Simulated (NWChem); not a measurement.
# C3H4F2; SMILES C(=C(\F)C)/F

```xyz
9

C     -1.4087     0.6372     0.0000
C      0.0561     0.4242     0.0000
F      0.7895     1.5443     0.0000
C      0.7029    -0.7414     0.0000
F      0.0404    -1.8986     0.0000
H     -1.7142     1.2129     0.8883
H     -1.9343    -0.3256     0.0000
H     -1.7142     1.2129    -0.8883
H      1.7912    -0.8319     0.0000
```
Atoms are numbered in this order, from 1.

Computed with NWChem. Pople sets run with spherical d functions. All runs use the structure optimised with PBE0/def2-SVP. Ions are spin-unrestricted doublets at the neutral geometry; other ion states weren't tried. Functional: LC-ωPBE (HJS hole) with 6-31G*; rows give the range parameter ω in 1/bohr.

Task: At which range parameter does −ε(HOMO) equal the ΔSCF ionisation energy (optimal tuning)?

Result: about 0.41 per bohr, by linear interpolation in these runs:
```csv
range parameter (1/bohr),"vertical ionisation energy, ΔSCF (eV)",−ε(HOMO) (eV),ΔSCF minus −ε(HOMO) (eV)
0.15,9.06,7.38,1.68
0.20,9.11,7.93,1.18
0.30,9.23,8.79,0.44
0.35,9.30,9.13,0.17
0.60,9.55,10.14,-0.59
```
